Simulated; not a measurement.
# LuSb2: the cost of one run

Method: reference: DFT r2SCAN, plane waves, PAW, scalar-relativistic, no spin polarisation.

1 further run of the same task is left out (set aside as unsound or not needed).

### Step 1. Starting point

It takes space group Fd-3m (No. 227, cubic). Conventional cell: a = 8.381 Å, b = 8.381 Å, c = 8.381 Å, α = 90.00°, β = 90.00°, γ = 90.00°. Sb (site symmetry -3m) is surrounded by 6 Sb at 2.96 Å. Lu (site symmetry -43m) has 12 Sb at 3.47 Å and 4 Lu at 3.63 Å as nearest neighbours.

Structure file:

```
Sb Lu
1.0
     0.00000    4.19067    4.19067
     4.19067    0.00000    4.19067
     4.19067    4.19067    0.00000
Sb Lu
4 2
Direct
  0.62500 0.62500 0.62500
  0.12500 0.62500 0.62500
  0.62500 0.62500 0.12500
  0.62500 0.12500 0.62500
  0.00000 0.00000 0.00000
  0.25000 0.25000 0.25000
```

### Step 2. Baseline

Input file input.yaml:

```yaml
crystal:
  lattice:
    - [0.0, 4.190672, 4.190672]
    - [4.190672, 0.0, 4.190672]
    - [4.190672, 4.190672, 0.0]
  atoms:
    - { symbol: Sb, position: [0.625, 0.625, 0.625] }
    - { symbol: Sb, position: [0.125, 0.625, 0.625] }
    - { symbol: Sb, position: [0.625, 0.625, 0.125] }
    - { symbol: Sb, position: [0.625, 0.125, 0.625] }
    - { symbol: Lu, position: [0.0, 0.0, 0.0] }
    - { symbol: Lu, position: [0.25, 0.25, 0.25] }
  symmetry: { tolerance: 0.0003 }
kpoints:
  mp_grid: { grid: [4, 4, 4], shift: [0, 0, 0] }
magnetization:
  spin_polarized: false
scf:
  occupations: { method: gaussian, width: 0.051 }
hamiltonian:
  pseudopotentials: { kind: paw }
  xc: r2scan
basis:
  ecutwfc: 500
output:
  forces: true
  stress: true
  eigenvalues: true
```

Run with:

```sh
$ dft run input.yaml --threads 1 --pin off --max-ram 2560MiB --backend cpu --events-out ev --progress --plain --runs-dir out
```

What time and memory should one allow on 1 thread of Arm Neoverse V1, shared host?

About 15 s, with a peak of 0.82 GiB.
